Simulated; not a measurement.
# CaP3: a trial structure relaxed

Aim: relax CaP3 from this start, GeP3 type (R-3m, No. 166), and see where it ends.

Computed with an electronic-structure code (DFT PBE, scalar-relativistic, plane waves, PAW, unless a step's input says otherwise).

## (1) The starting structure

It takes space group R-3m (No. 166, trigonal). The conventional cell has a = 7.417 Å, b = 7.417 Å, c = 10.449 Å, α = 90.00°, β = 90.00°, γ = 120.00°. Ca (site symmetry 3m) has 6 P at 2.63 to 2.99 Å as nearest neighbours. P (site symmetry m) has 2 P at 2.22 Å and 2 Ca at 2.63 to 2.99 Å as nearest neighbours.

As a file:

```xyz
8
Lattice="3.7086 2.1412 3.4831 -3.7086 2.1412 3.4831 0.0000 -4.2823 3.4831" Properties=species:S:1:pos:R:3 pbc="T T T"
Ca    0.0000    0.0000    2.8109
Ca    0.0000    0.0000    7.6385
P     2.0212   -1.1669    6.4299
P     0.0000    2.3339    6.4299
P    -2.0212   -1.1669    6.4299
P    -2.0212    1.1669    4.0195
P     2.0212    1.1669    4.0195
P     0.0000   -2.3339    4.0195
```

## (2) Probe: one point at the start

Input file input.yaml:

```yaml
crystal:
  lattice:
    - [3.7086229932, 2.1411744834, 3.483128001]
    - [-3.7086229932, 2.1411744834, 3.483128001]
    - [0.0, -4.2823489668, 3.483128001]
  atoms:
    - { symbol: Ca, position: [0.269, 0.269, 0.269] }
    - { symbol: Ca, position: [0.731, 0.731, 0.731] }
    - { symbol: P, position: [0.797, 0.252, 0.797] }
    - { symbol: P, position: [0.797, 0.797, 0.252] }
    - { symbol: P, position: [0.252, 0.797, 0.797] }
    - { symbol: P, position: [0.203, 0.748, 0.203] }
    - { symbol: P, position: [0.748, 0.203, 0.203] }
    - { symbol: P, position: [0.203, 0.203, 0.748] }
basis:
  ecutwfc: 420
kpoints:
  mp_grid: { grid: [3, 3, 3] }
hamiltonian:
  xc: pbe
scf:
  occupations: { method: gaussian, width: 0.1 }
  lower_state_search: "off"
output:
  forces: true
  stress: true
  eigenvalues: true
```

Run with:

```sh
$ dft run input.yaml --threads 1 --pin off --max-ram 2560MiB --backend cpu --events-out ev --progress --plain --runs-dir out
```

Standard output, cut to the lines that bear on the results:

```text
Warning: RAYON_NUM_THREADS=1 ignored (pool sized by the plan → 1); use --threads N
[...]
Pseudopotentials: kind: paw
Pseudopotential: Ca, paw, valence charge 10, recommended cutoff 420 eV (normal), Ca.paw
Pseudopotential: P, paw, valence charge 5, recommended cutoff 420 eV (normal), P.paw
Functional definition: PBE
[...]
Crystal: 8 atoms, lattice volume = 165.953 Å³
Basis set: ecut = 420 eV, 3281 PW (Γ), exchange–correlation on 80×80×80 points (8 copies of the dense FFT grid, shifted against one another)
Bands: 33, of which v1, the nominal top of the filled ones, is band 25 counted from 1 (24 counted from 0)
Symmetry: 12 space group operations
Space group: R-3m (ITA 166), of the structure as read, at distance tolerance 5.5e-5 Å
k-points: 6 of 27
[...]
SCF iter   1: F=—  HF=-8169.695766 eV  |F-HF|=—  |Δ(HF+E_count)|=         —  Δρ=4.19e-3  dr2=5.60e-2  ethr=1.77e-3  ⟨swp⟩=12.8  Hψ=1333  notcnv=0
[...]
SCF iter   7: F=-8169.689029 eV  HF=-8169.689029 eV  |F-HF|=1.47e-8  |Δ(HF+E_count)|=   6.07e-7  Δρ=7.14e-6  dr2=9.78e-8  ethr=2.00e-10  ⟨swp⟩=11.5  Hψ=1366  notcnv=0
[...]
SCF converged after 7 iterations
Free energy (F): -8169.689029 eV
[...]
E sigma→0 (E₀):  -8169.670104 eV
Entropy (-TS):   -0.037850 eV (-4.731 meV/atom)
Fermi energy:    6.918392 eV
[...]
--- Forces (eV/Å), atoms counted from 1 ---
  atom   1  Ca     0.00000000     0.00000000    -1.87622482
  atom   2  Ca     0.00000000    -0.00000000     1.87622482
  atom   3  P      0.79928506    -0.46146745    -0.44531295
  atom   4  P      0.00000000     0.92293489    -0.44531295
  atom   5  P     -0.79928506    -0.46146745    -0.44531295
  atom   6  P     -0.79928506     0.46146745     0.44531295
  atom   7  P      0.79928506     0.46146745     0.44531295
  atom   8  P     -0.00000000    -0.92293489     0.44531295
[...]
--- Stress (GPa, compression-positive) ---
       10.647707       0.000000       0.000000
        0.000000      10.647707      -0.000000
        0.000000      -0.000000       2.665838
  P = ⅓ Tr σ = 7.9871 GPa (79.871 kbar)
--- Band table (eV; the first three rows and the last of 6) ---
[...]
```

It took 3.2 s on 1 thread of Arm Neoverse V1, shared host; peak memory 0.35 GiB.

The probe gives pressure 8.0 GPa, largest force 1.88 eV/Å, gap on this mesh none (metal). With stress or forces this large, a rough relaxation on a coarse mesh goes ahead of the careful one.

## (3) A loose first relaxation

Edit input.yaml of step 2 so:

```diff
@@ -27 +27,6 @@
   eigenvalues: true
+relax:
+  adjacent_minimum: "off"
+  f_tol: 0.04
+  max_steps: 70
+  cell: { stress_tol: 0.4 }
```

Run with:

```sh
$ dft run input.yaml --threads 1 --pin off --max-ram 2560MiB --backend cpu --events-out ev --progress --plain --runs-dir out
```

Standard output:

```text
Warning: RAYON_NUM_THREADS=1 ignored (pool sized by the plan → 1); use --threads N
Engine: dft, aarch64-unknown-linux-gnu
[... 4 set-up lines as earlier in the session ...]
  parameter kappa = 0.804
  parameter beta = 0.06672455060314922
  exchange = pbe_x(kappa = kappa, mu = beta*pi^2/3)
  correlation = pbe_c(beta = beta)
Crystal: 8 atoms, lattice volume = 165.953 Å³
Basis set: ecut = 420 eV, 3281 PW (Γ), exchange–correlation on 80×80×80 points (8 copies of the dense FFT grid, shifted against one another)
Bands: 33, of which v1, the nominal top of the filled ones, is band 25 counted from 1 (24 counted from 0)
[... 2 set-up lines as earlier in the session ...]
k-points: 6 of 27
Non-local potential: Ca, projectors of the file, l = 0: 3, l = 1: 2, l = 2: 2
Non-local potential: P, projectors of the file, l = 0: 2, l = 1: 2, l = 2: 2
PAW form: soft (Blöchl's): semilocal exchange-correlation on the pseudo side does not see the compensation charge
PAW one-centre angular grid: Ca, 110 points (default); XC on 64 Gauss nodes
PAW one-centre angular grid: P, 110 points (default); XC on 64 Gauss nodes
Initial density: superposition of atomic densities (neutral atoms: chi_scale 0, normalization atom), corrected by the library's trained network
Initial wavefunctions: pseudopotential atomic-orbital guess
Functional: x = pbe(κ = 0.804, μ = 0.2195149727645171), c = pbe(β = 0.06672455060314922)
SCF iter   1: F=—  HF=-8169.695766 eV  |F-HF|=—  |Δ(HF+E_count)|=         —  Δρ=4.19e-3  dr2=5.60e-2  ethr=1.77e-3  ⟨swp⟩=12.8  Hψ=1333  notcnv=0
preconditioner: auto → Kerker (q_TF=auto, 2.234 Å⁻¹)  [metal: Δε(μ)=0.090 eV  Ē_g=7.748 eV  σ=0.100 eV  W_gap=0.42  n_scr=26 (ndim 8)  ℏωp=16.8 eV  f_vac=0.001  D(μ)=7.69/eV (n_scr^D=74)]
SCF iter   2: F=—  HF=-8169.691004 eV  |F-HF|=—  |Δ(HF+E_count)|=   4.76e-3  Δρ=2.43e-3  dr2=2.18e-2  ethr=1.12e-4  ⟨swp⟩=2.2  Hψ=302  notcnv=0
SCF iter   3: F=—  HF=-8169.688752 eV  |F-HF|=—  |Δ(HF+E_count)|=   2.25e-3  Δρ=6.19e-4  dr2=2.23e-3  ethr=4.37e-5  ⟨swp⟩=2.0  Hψ=254  notcnv=0
SCF iter   4: F=—  HF=-8169.689030 eV  |F-HF|=—  |Δ(HF+E_count)|=   2.78e-4  Δρ=2.56e-4  dr2=2.15e-4  ethr=4.45e-6  ⟨swp⟩=2.3  Hψ=311  notcnv=0
SCF iter   5: F=—  HF=-8169.689110 eV  |F-HF|=—  |Δ(HF+E_count)|=   7.95e-5  Δρ=6.79e-5  dr2=1.38e-5  ethr=4.30e-7  ⟨swp⟩=2.2  Hψ=293  notcnv=0
SCF iter   6: F=—  HF=-8169.689029 eV  |F-HF|=—  |Δ(HF+E_count)|=   8.11e-5  Δρ=2.14e-5  dr2=1.13e-6  ethr=2.76e-8  ⟨swp⟩=2.0  Hψ=323  notcnv=0
SCF iter   7: F=-8169.689029 eV  HF=-8169.689029 eV  |F-HF|=1.46e-8  |Δ(HF+E_count)|=   6.06e-7  Δρ=7.13e-6  dr2=9.77e-8  ethr=2.00e-10  ⟨swp⟩=11.5  Hψ=1366  notcnv=0
SCF 1 converged in 7 iterations: F = -8169.689029 eV  dr2 = 9.77e-8
relax step   1: F+E_penalty+E_count = -8169.68902924 eV  Δ(F+E_penalty+E_count) = +0.000e0 eV  max|allowed force component| = 1.876e0 eV/Å  Δτ_max = 0.0000 Å  P = +7.987 GPa  Ω = 165.953 Å³  (7 SCF iters, dr2 threshold 1.00e-7 eV, accepted)
Crystal: 8 atoms, lattice volume = 183.329 Å³
Basis set: ecut = 420 eV, 3605 PW (Γ), exchange–correlation on 80×80×80 points (8 copies of the dense FFT grid, shifted against one another)
Initial density: handed on by an earlier stage of this run
Initial wavefunctions: those handed on with the density
iter 1 solved again at ethr=2.20e-3 eV; its pass at ethr=3.10e-3 eV (dr2=1.10e0 eV) is discarded
SCF iter   1: F=—  HF=-8171.088624 eV  |F-HF|=—  |Δ(HF+E_count)|=         —  Δρ=1.45e-2  dr2=1.10e0  ethr=2.20e-3  ⟨swp⟩=1.3  Hψ=1536  notcnv=0
preconditioner: auto → Kerker (q_TF=auto, 2.197 Å⁻¹)  [metal: Δε(μ)=0.091 eV  Ē_g=7.832 eV  σ=0.100 eV  W_gap=0.46  n_scr=26 (ndim 8)  ℏωp=16.0 eV  f_vac=0.007  D(μ)=11.25/eV (n_scr^D=110)]
SCF iter   2: F=—  HF=-8170.896693 eV  |F-HF|=—  |Δ(HF+E_count)|=   1.92e-1  Δρ=7.82e-3  dr2=3.59e-1  ethr=2.19e-3  ⟨swp⟩=2.5  Hψ=243  notcnv=0
preconditioner: auto → Resta (q_TF=auto, 2.197 Å⁻¹)  ε∞=5.2  [insulator: Δε(μ)=0.130 eV  Ē_g=7.780 eV  σ=0.100 eV  W_gap=0.61  n_scr=26 (ndim 8)  ℏωp=16.0 eV  f_vac=0.005  D(μ)=10.15/eV (n_scr^D=92)  ε∞_Penn≈5.2]
SCF iter   3: F=—  HF=-8170.812774 eV  |F-HF|=—  |Δ(HF+E_count)|=   8.39e-2  Δρ=1.58e-3  dr2=6.65e-3  ethr=7.18e-4  ⟨swp⟩=3.3  Hψ=389  notcnv=0
SCF iter   4: F=—  HF=-8170.812861 eV  |F-HF|=—  |Δ(HF+E_count)|=   8.78e-5  Δρ=4.73e-4  dr2=6.98e-4  ethr=1.33e-5  ⟨swp⟩=2.5  Hψ=363  notcnv=0
SCF iter   5: F=—  HF=-8170.812891 eV  |F-HF|=—  |Δ(HF+E_count)|=   2.91e-5  Δρ=1.21e-4  dr2=4.22e-5  ethr=1.40e-6  ⟨swp⟩=2.3  Hψ=306  notcnv=0
SCF iter   6: F=—  HF=-8170.812925 eV  |F-HF|=—  |Δ(HF+E_count)|=   3.48e-5  Δρ=3.39e-5  dr2=3.21e-6  ethr=8.45e-8  ⟨swp⟩=2.0  Hψ=336  notcnv=0
SCF iter   7: F=-8170.812929 eV  HF=-8170.812928 eV  |F-HF|=4.27e-7  |Δ(HF+E_count)|=   2.75e-6  Δρ=1.07e-5  dr2=3.98e-7  ethr=1.60e-9  ⟨swp⟩=11.3  Hψ=1093  notcnv=0
SCF 2 converged in 7 iterations: F = -8170.812929 eV  dr2 = 3.98e-7
relax step   2: F+E_penalty+E_count = -8170.81292850 eV  Δ(F+E_penalty+E_count) = -1.124e0 eV  max|allowed force component| = 4.995e-1 eV/Å  Δτ_max = 0.1907 Å  P = +2.175 GPa  Ω = 183.329 Å³  energy of the carried Pulay correction = -1.676e-3 eV  (7 SCF iters, dr2 threshold 8.00e-7 eV, accepted)
Crystal: 8 atoms, lattice volume = 194.327 Å³
Basis set: ecut = 420 eV, 3803 PW (Γ), exchange–correlation on 80×80×80 points (8 copies of the dense FFT grid, shifted against one another)
iter 1 solved again at ethr=9.75e-4 eV; its pass at ethr=3.10e-3 eV (dr2=4.88e-1 eV) is discarded
SCF iter   1: F=—  HF=-8171.892015 eV  |F-HF|=—  |Δ(HF+E_count)|=         —  Δρ=1.24e-2  dr2=4.92e-1  ethr=9.75e-4  ⟨swp⟩=1.5  Hψ=1500  notcnv=0
preconditioner: auto → Resta (q_TF=auto, 2.176 Å⁻¹)  ε∞=4.9  [insulator: Δε(μ)=0.531 eV  Ē_g=7.845 eV  σ=0.100 eV  W_gap=1.00  n_scr=32 (ndim 8)  ℏωp=15.5 eV  f_vac=0.009  D(μ)=0.00/eV (n_scr^D=0)  ε∞_Penn≈4.9]
SCF iter   2: F=—  HF=-8171.800988 eV  |F-HF|=—  |Δ(HF+E_count)|=   9.10e-2  Δρ=6.39e-3  dr2=9.95e-2  ethr=9.75e-4  ⟨swp⟩=3.3  Hψ=360  notcnv=0
SCF iter   3: F=—  HF=-8171.785759 eV  |F-HF|=—  |Δ(HF+E_count)|=   1.52e-2  Δρ=1.44e-3  dr2=5.31e-3  ethr=1.99e-4  ⟨swp⟩=2.2  Hψ=298  notcnv=0
SCF iter   4: F=—  HF=-8171.785658 eV  |F-HF|=—  |Δ(HF+E_count)|=   1.01e-4  Δρ=2.81e-4  dr2=2.10e-4  ethr=1.06e-5  ⟨swp⟩=2.8  Hψ=357  notcnv=0
SCF iter   5: F=—  HF=-8171.785749 eV  |F-HF|=—  |Δ(HF+E_count)|=   9.11e-5  Δρ=9.03e-5  dr2=2.19e-5  ethr=4.21e-7  ⟨swp⟩=2.0  Hψ=341  notcnv=0
SCF iter   6: F=—  HF=-8171.785767 eV  |F-HF|=—  |Δ(HF+E_count)|=   1.83e-5  Δρ=1.78e-5  dr2=1.22e-6  ethr=4.38e-8  ⟨swp⟩=2.0  Hψ=343  notcnv=0
SCF iter   7: F=-8171.785769 eV  HF=-8171.785769 eV  |F-HF|=1.60e-7  |Δ(HF+E_count)|=   2.13e-6  Δρ=5.01e-6  dr2=1.07e-7  ethr=1.60e-9  ⟨swp⟩=11.0  Hψ=1087  notcnv=0
SCF 3 converged in 7 iterations: F = -8171.785769 eV  dr2 = 1.07e-7
relax step   3: F+E_penalty+E_count = -8171.78576941 eV  Δ(F+E_penalty+E_count) = -9.728e-1 eV  max|allowed force component| = 1.047e0 eV/Å  Δτ_max = 0.1982 Å  P = -1.298 GPa  Ω = 194.327 Å³  energy of the carried Pulay correction = -2.653e-3 eV  (7 SCF iters, dr2 threshold 8.00e-7 eV, accepted)
[... from here on, the SCF cycles and remarks between the steps are left out ...]
relax step   4: F+E_penalty+E_count = -8171.79170516 eV  Δ(F+E_penalty+E_count) = -5.936e-3 eV  max|allowed force component| = 1.034e0 eV/Å  Δτ_max = 0.1955 Å  P = -3.405 GPa  Ω = 202.237 Å³  energy of the carried Pulay correction = -3.320e-3 eV  (6 SCF iters, dr2 threshold 8.00e-7 eV, accepted)
relax step   5: F+E_penalty+E_count = -8172.11622497 eV  Δ(F+E_penalty+E_count) = -3.245e-1 eV  max|allowed force component| = 3.403e-1 eV/Å  Δτ_max = 0.1744 Å  P = +1.227 GPa  Ω = 194.450 Å³  energy of the carried Pulay correction = -2.664e-3 eV  (6 SCF iters, dr2 threshold 8.00e-7 eV, accepted)
relax step   6: F+E_penalty+E_count = -8172.17595208 eV  Δ(F+E_penalty+E_count) = -5.973e-2 eV  max|allowed force component| = 9.318e-2 eV/Å  Δτ_max = 0.1020 Å  P = -0.227 GPa  Ω = 198.200 Å³  energy of the carried Pulay correction = -2.983e-3 eV  (6 SCF iters, dr2 threshold 8.00e-7 eV, accepted)
relax step   7: F+E_penalty+E_count = -8172.19300462 eV  Δ(F+E_penalty+E_count) = -1.705e-2 eV  max|allowed force component| = 6.435e-2 eV/Å  Δτ_max = 0.0617 Å  P = -0.232 GPa  Ω = 199.850 Å³  energy of the carried Pulay correction = -3.122e-3 eV  (6 SCF iters, dr2 threshold 6.24e-7 eV, accepted)
relax step   8: F+E_penalty+E_count = -8172.20373156 eV  Δ(F+E_penalty+E_count) = -1.073e-2 eV  max|allowed force component| = 3.974e-2 eV/Å  Δτ_max = 0.0325 Å  P = -0.186 GPa  Ω = 200.664 Å³  energy of the carried Pulay correction = -3.190e-3 eV  (5 SCF iters, dr2 threshold 5.43e-7 eV, accepted)
relax step   9: F+E_penalty+E_count = -8172.21386340 eV  Δ(F+E_penalty+E_count) = -1.013e-2 eV  max|allowed force component| = 9.074e-2 eV/Å  Δτ_max = 0.1355 Å  P = +0.040 GPa  Ω = 201.277 Å³  energy of the carried Pulay correction = -3.241e-3 eV  (8 SCF iters, accepted)
relax step  10: F+E_penalty+E_count = -8172.21585725 eV  Δ(F+E_penalty+E_count) = -1.994e-3 eV  max|allowed force component| = 1.316e-2 eV/Å  Δτ_max = 0.0390 Å  P = +0.010 GPa  Ω = 200.926 Å³  energy of the carried Pulay correction = -3.212e-3 eV  (6 SCF iters, dr2 threshold 5.15e-7 eV, accepted)
Initial wavefunctions: pseudopotential atomic-orbital guess (no wavefunctions were taken with the density)
iter 1 solved again at ethr=9.69e-7 eV; its pass at ethr=3.10e-3 eV (dr2=4.85e-4 eV) is discarded
SCF iter   1: F=—  HF=-8172.230362 eV  |F-HF|=—  |Δ(HF+E_count)|=         —  Δρ=2.21e-4  dr2=1.08e-5  ethr=9.69e-7  ⟨swp⟩=3.8  Hψ=1909  notcnv=0
preconditioner: auto → Resta (q_TF=auto, 2.164 Å⁻¹)  ε∞=4.7  [insulator: Δε(μ)=1.037 eV  Ē_g=7.988 eV  σ=0.100 eV  W_gap=1.00  n_scr=32 (ndim 8)  ℏωp=15.3 eV  f_vac=0.017  D(μ)=0.00/eV (n_scr^D=0)  ε∞_Penn≈4.7]
SCF iter   2: F=—  HF=-8172.230386 eV  |F-HF|=—  |Δ(HF+E_count)|=   2.43e-5  Δρ=1.16e-4  dr2=2.95e-6  ethr=2.16e-8  ⟨swp⟩=2.7  Hψ=411  notcnv=0
SCF iter   3: F=—  HF=-8172.230414 eV  |F-HF|=—  |Δ(HF+E_count)|=   2.82e-5  Δρ=3.52e-6  dr2=1.46e-8  ethr=5.90e-9  ⟨swp⟩=2.0  Hψ=300  notcnv=0
SCF iter   4: F=-8172.230414 eV  HF=-8172.230414 eV  |F-HF|=5.09e-9  |Δ(HF+E_count)|=   2.01e-8  Δρ=1.27e-6  dr2=3.19e-9  ethr=1.02e-11  ⟨swp⟩=12.3  Hψ=1090  notcnv=0
SCF 11 converged in 4 iterations: F = -8172.230414 eV  dr2 = 3.19e-9
relax step  11: F+E_penalty+E_count = -8172.23041421 eV  Δ(F+E_penalty+E_count) = -1.456e-2 eV  max|allowed force component| = 1.319e-2 eV/Å  Δτ_max = 0.0000 Å  P = +0.141 GPa  Ω = 200.926 Å³  stress off target by 1.49e-1 GPa  SCF on the basis re-selected at this cell (its energy is not comparable with the rows above)  (4 SCF iters)
basis re-selected at this cell: Δ(F+E_penalty+E_count) = -1.456e-2 eV, ΔP = +0.131 GPa vs the last step (what re-selecting the basis moved, of the pressure what is left beyond the Pulay correction that the steps carried, after the strain that the cell walked since its last selection, with what the two solves' SCF thresholds leave and, on support functions, any second-order correction that the steps lacked; it is no measure of the basis error at this ecutwfc). This SCF's stress stands 1.49e-1 GPa from its target on what of the cell is left free (relax.cell.stress_tol is 4.00e-1 GPa) and its largest allowed force component is 1.32e-2 eV/Å (relax.f_tol is 4.00e-2 eV/Å): within both
SCF converged after 4 iterations
Free energy (F): -8172.230414 eV
Harris-Foulkes:  -8172.230414 eV  (|F-HF|=5.09e-9)
Internal energy: -8172.230414 eV  (E = F + TS)
E sigma→0 (E₀):  -8172.230414 eV
Fermi energy:    5.541920 eV
--- Per-component energies (eV) ---
  E_band       = -336.049761
  E_kinetic    = 976.019083
  E_local      = -2394.187528  (includes V_loc(G=0)·N_el)
  E_nonlocal   = 330.833376
  E_hartree    = 815.644837
  E_xc         = -642.747803
  E_vxc        = -705.786791  (∫ρ·V_xc dr)
  E_paw        = -5132.739146  (= ΣΔE_a)
  E_vpaw       = -174.216842  (= ΣTr[D̂ρ^β])
  E_aug_tail   = 0.000006  (compensation charges beyond the density's cutoff)
  E_ewald      = -2125.053240
  E_smearing   = -0.000000  (= −TS)
  E_closure    = 0.000000  (closes the sum)
  Σ components = -8172.230414   (vs F -8172.230414, Δ=0.00e0)
--- Forces (eV/Å), atoms counted from 1 ---
  atom   1  Ca     0.00000000     0.00000000    -0.01319183
  atom   2  Ca     0.00000000    -0.00000000     0.01319183
  atom   3  P      0.00233012    -0.00134529    -0.00817392
  atom   4  P      0.00000000     0.00269059    -0.00817392
  atom   5  P     -0.00233012    -0.00134529    -0.00817392
  atom   6  P     -0.00233012     0.00134529     0.00817392
  atom   7  P      0.00233012     0.00134529     0.00817392
  atom   8  P      0.00000000    -0.00269059     0.00817392
  max |Σ_I F_I| component: 2.44e-17 eV/Å
--- Stress (GPa, compression-positive) ---
        0.136412      -0.000000       0.000000
       -0.000000       0.136412       0.000000
        0.000000       0.000000       0.148759
  P = ⅓ Tr σ = 0.1405 GPa (1.405 kbar)
--- Band table (eV; the first three rows and the last of 6) ---
  k-point 0: bands = ["-35.3520", "-35.3507", "-16.4375", "-16.4178", "-16.3795", "-16.3795", "-16.3704", "-16.3704", "-8.0522", "-6.4702", "-6.4702", "-3.5878", "-3.5878", "-0.6482", "0.3656", "0.7139", "1.9235", "1.9235", "2.7843", "3.0476", "3.0476", "4.0985", "4.0985", "4.5127", "4.5127", "6.2250", "6.3466", "6.3466", "7.5976", "8.4092", "8.4092", "8.4550", "8.5462"]
  k-point 1: bands = ["-35.3518", "-35.3508", "-16.4402", "-16.4183", "-16.3820", "-16.3792", "-16.3723", "-16.3705", "-7.9366", "-6.5872", "-6.4459", "-3.6422", "-3.5524", "-0.5338", "0.2559", "1.0451", "1.7429", "1.9105", "2.4494", "2.5435", "3.2548", "3.6394", "3.9445", "4.2017", "4.8974", "6.2552", "6.7107", "7.5264", "8.1544", "8.2269", "8.7941", "8.8231", "9.2317"]
  k-point 2: bands = ["-35.3516", "-35.3509", "-16.4434", "-16.4184", "-16.3874", "-16.3775", "-16.3740", "-16.3690", "-7.8490", "-6.5459", "-6.5028", "-3.7851", "-3.4928", "-0.5910", "0.3156", "0.9920", "1.4930", "1.9865", "2.5694", "2.8467", "2.8547", "3.5237", "3.8280", "4.4425", "4.9128", "6.2346", "7.0608", "7.5086", "8.2412", "8.4007", "8.9566", "8.9955", "9.3474"]
  k-point 5: bands = ["-35.3514", "-35.3511", "-16.4469", "-16.4178", "-16.3861", "-16.3845", "-16.3715", "-16.3700", "-7.7583", "-6.5553", "-6.5084", "-3.7385", "-3.6367", "-0.6575", "0.4086", "0.9754", "1.1468", "2.3476", "2.4354", "2.6430", "3.0095", "3.5801", "3.8428", "4.6070", "4.8020", "6.3522", "6.9537", "7.6239", "8.1876", "8.6450", "8.7391", "8.9114", "9.3636"]
--- Relaxed structure (10 steps of the walk, 10 accepted, 1 SCFs on fresh bases) ---
  F+E_penalty+E_count = -8172.23041421 eV   max|allowed force component| = 1.319e-2 eV/Å   (the final SCF, on the basis selected at the relaxed cell)
  cell:  # Å, volume = 200.9261 Å³
    - [3.9599715745225983, 2.286290654533888, 3.6988069748354873]
    - [-3.9599715745225983, 2.286290654533888, 3.6988069748354873]
    - [-6.156611240812763e-34, -4.572581309067776, 3.6988069748354873]
  atoms:
    - { symbol: Ca, position: [0.20174881509526887, 0.20174881509526887, 0.20174881509526887] }
    - { symbol: Ca, position: [0.798251184904731, 0.798251184904731, 0.798251184904731] }
    - { symbol: P, position: [0.8225143848199987, 0.2880397885086796, 0.8225143848199987] }
    - { symbol: P, position: [0.8225143848199986, 0.8225143848199986, 0.2880397885086795] }
    - { symbol: P, position: [0.2880397885086796, 0.8225143848199987, 0.8225143848199987] }
    - { symbol: P, position: [0.1774856151800013, 0.7119602114913204, 0.1774856151800014] }
    - { symbol: P, position: [0.7119602114913204, 0.1774856151800013, 0.1774856151800014] }
    - { symbol: P, position: [0.17748561518000136, 0.17748561518000136, 0.7119602114913204] }
```

It took 37 s on 1 thread of Arm Neoverse V1, shared host; peak memory 0.38 GiB.

The steps of the relaxation:

| step | energy from step 1 (eV/cell) | largest force component (eV/Å) | pressure (GPa) | volume (Å³) |
| --- | --- | --- | --- | --- |
| 1 | 0.0000 | 1.8762 | 7.99 | 165.95 |
| 2 | -1.1239 | 0.4995 | 2.18 | 183.33 |
| 3 | -2.0967 | 1.0471 | -1.30 | 194.33 |
| 4 | -2.1027 | 1.0335 | -3.40 | 202.24 |
| 5 | -2.4272 | 0.3403 | 1.23 | 194.45 |
| 6 | -2.4869 | 0.0932 | -0.23 | 198.20 |
| 7 | -2.5040 | 0.0644 | -0.23 | 199.85 |
| 8 | -2.5147 | 0.0397 | -0.19 | 200.66 |
| 9 | -2.5248 | 0.0907 | 0.04 | 201.28 |
| 10 | -2.5268 | 0.0132 | 0.01 | 200.93 |
| 11 | -2.5414 | 0.0132 | 0.14 | 200.93 |

Step 1 is the start. Step 11 repeats the geometry before it on a plane-wave basis chosen anew for that cell, so its energy need not be comparable with the rows above.

Lengths and angles in the start's conventional setting:

|  | before | after | change |
| --- | --- | --- | --- |
| a (Å) | 7.417 | 7.920 | +6.8 % |
| b (Å) | 7.417 | 7.920 | +6.8 % |
| c (Å) | 10.449 | 11.096 | +6.2 % |
| volume (Å³/atom) | 20.74 | 25.12 | +21.1 % |
| shortest distance (Å) | 2.224 | 2.185 | -1.7 % |
| space group (0.01 Å) | R-3m | R-3m | same |

Forces and stress were held to the start's 12 operations: a distortion of lower symmetry was not tested.

(Continued in part 2 of 2.)
